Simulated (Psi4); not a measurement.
# UPBE/def2-TZVP (core potential, sweep point 3) run of InHCl (SMILES [Cl][InH])

What is the vertical ionisation energy of InHCl at UPBE/def2-TZVP (core potential, sweep point 3)? 

Program for the calculation: Psi4 1.11.

4 further runs of the same task are left out: 4 set aside as unsound or not needed.

## (1) The system as given

The species is InHCl (3 atoms), meant as a doublet with charge 0. SMILES: `[Cl][InH]`. Geometry: relaxed at PBE0-D4/def2-TZVP.

Bond lengths: Cl1–In2 2.365 Å, In2–H3 1.773 Å. Angles: Cl1–In2–H3 115.3°.

## (2) A single-point energy at UPBE/def2-TZVP (core potential, sweep point 3)

File job.in:

```
memory 1.6 GB

molecule m {
  0 2
  Cl    -1.649800     0.396800    -0.867400
  In     0.409500     0.542400     0.286100
  H      1.229400    -1.003900     0.568100
  symmetry c1
}

set reference uks
set puream true
set scf_type pk
set dft_radial_points 35
set dft_spherical_points 110
set maxiter 100

e, wfn = energy('pbe/def2-TZVP', return_wfn=True)
```

Run with:

```sh
$ psi4 job.in job.out -n 1
```

job.out:

```text
[...]
    !!!  WARNING: ECP capability is in beta. Please check occupations closely.  !!!
[...]
  Running in c1 symmetry.
[...]
  Nuclear repulsion =   88.717601164286492
[...]
  Multiplicity = 2
[...]
  Nalpha       = 20
  Nbeta        = 19
[...]
    Number of basis functions: 93
[...]
   @UKS iter   1:  -650.58870912432485   -7.00015e-01   7.27005e-03 DIIS/ADIIS
[...]
   @UKS iter  10:  -650.78026283044755   -7.72093e-09   2.66247e-07 DIIS
[...]
   @S^2 Observed:                7.537143066E-01
[...]
    Orbital Energies [Eh]
    ---------------------
    Alpha Occupied:
       1A   -100.631307     2A     -9.143717     3A     -6.963387
       4A     -6.958652     5A     -6.958101     6A     -4.500630
       7A     -2.945772     8A     -2.939366     9A     -2.936614
      10A     -0.737192    11A     -0.710398    12A     -0.708018
      13A     -0.706014    14A     -0.703677    15A     -0.680111
      16A     -0.390439    17A     -0.302007    18A     -0.271849
      19A     -0.269051    20A     -0.194959
    Alpha Virtual:
      21A     -0.101853    22A     -0.036174    23A      0.015811
      24A      0.046956    25A      0.057056    26A      0.073003
[...]
  @UKS Final Energy:  -650.78026283044755
   => Energetics <=
    Nuclear Repulsion Energy =             88.7176011642864921
    One-Electron Energy =               -1148.2003920171175650
    Two-Electron Energy =                 453.8371042184951420
    DFT Exchange-Correlation Energy =     -45.1345761961115031
    Empirical Dispersion Energy =           0.0000000000000000
    VV10 Nonlocal Energy =                  0.0000000000000000
    Total Energy =                       -650.7802628304475547
[...]
 Multipole Moments:
 ------------------------------------------------------------------------------------
     Multipole            Electronic (a.u.)      Nuclear  (a.u.)        Total (a.u.)
 ------------------------------------------------------------------------------------
 L = 1.  Multiply by 2.5417464519 to convert [e a0] to [Debye]
 Dipole X            :         35.3243654          -34.3160511            1.0083143
 Dipole Y            :          4.5508197           -4.3716373            0.1791824
 Dipole Z            :          0.0000009            0.0000000            0.0000009
 Magnitude           :                                                    1.0241114
[...]
```

Run time: 4.2 s. Hardware: 1 thread of Intel Xeon 6975P-C (Granite Rapids), shared host; peak memory 0.38 GiB.

## (3) The singlet cation, same level

File calc.inp:

```
memory 1.6 GB

molecule geom {
  1 1
  Cl    -1.649800     0.396800    -0.867400
  In     0.409500     0.542400     0.286100
  H      1.229400    -1.003900     0.568100
  units angstrom
  symmetry c1
}

set {
  puream true
  scf_type pk
  dft_radial_points 35
  dft_spherical_points 110
}

energy_value = energy("pbe/def2-TZVP")
```

Run with:

```sh
$ psi4 calc.inp calc.out -n 1
```

calc.out:

```text
[...]
    !!!  WARNING: ECP capability is in beta. Please check occupations closely.  !!!
[...]
  Running in c1 symmetry.
[...]
  Nuclear repulsion =   88.717601164286492
[...]
  Multiplicity = 1
[...]
  Nalpha       = 19
  Nbeta        = 19
[...]
    Number of basis functions: 93
[...]
   @RKS iter   1:  -650.36211324168676   -4.73419e-01   6.16415e-03 DIIS/ADIIS
[...]
   @RKS iter   9:  -650.47412659499400   -3.93878e-08   7.11946e-07 DIIS
[...]
    Orbital Energies [Eh]
    ---------------------
    Doubly Occupied:
       1A   -100.872221     2A     -9.382022     3A     -7.204299
       4A     -7.195604     5A     -7.195507     6A     -4.773629
       7A     -3.217328     8A     -3.215251     9A     -3.207955
      10A     -0.990518    11A     -0.981196    12A     -0.979475
      13A     -0.975385    14A     -0.974094    15A     -0.921024
      16A     -0.625469    17A     -0.529174    18A     -0.487393
      19A     -0.486601
[...]
  @RKS Final Energy:  -650.47412659499400
   => Energetics <=
    Nuclear Repulsion Energy =             88.7176011642864921
    One-Electron Energy =               -1138.3937963531463993
    Two-Electron Energy =                 444.0532368057498616
    DFT Exchange-Correlation Energy =     -44.8511682118839161
    Empirical Dispersion Energy =           0.0000000000000000
    VV10 Nonlocal Energy =                  0.0000000000000000
    Total Energy =                       -650.4741265949940043
[...]
 Multipole Moments:
 ------------------------------------------------------------------------------------
     Multipole            Electronic (a.u.)      Nuclear  (a.u.)        Total (a.u.)
 ------------------------------------------------------------------------------------
 L = 1.  Multiply by 2.5417464519 to convert [e a0] to [Debye]
 Dipole X            :         35.6945040          -34.3160511            1.3784530
 Dipole Y            :          4.5881098           -4.3716373            0.2164725
 Dipole Z            :          0.0000015            0.0000000            0.0000015
 Magnitude           :                                                    1.3953469
[...]
```

It took 3.6 s on 1 thread of Intel Xeon 6975P-C (Granite Rapids), shared host; peak memory 0.37 GiB.

## (4) What came out

Level: UPBE/def2-TZVP (core potential, sweep point 3).

```
                                          quantity          value
                       doublet InHCl: total energy  -650.78026 Eh
                      doublet InHCl: dipole moment         2.60 D
 doublet InHCl: HOMO energy (highest over α and β)       -5.31 eV
  doublet InHCl: LUMO energy (lowest over α and β)       -4.27 eV
                               doublet InHCl: ⟨S²⟩          0.754
                      singlet cation: total energy  -650.47413 Eh
                       singlet cation: HOMO energy      -13.24 eV
                       singlet cation: LUMO energy      -11.35 eV
                     singlet cation: HOMO–LUMO gap        1.89 eV
vertical ionisation energy (to the singlet cation)       8.330 eV
```

The vertical ionisation energy comes to 8.33 eV (192 kcal/mol). Only the singlet of the ionised species was computed; a triplet could lie lower.
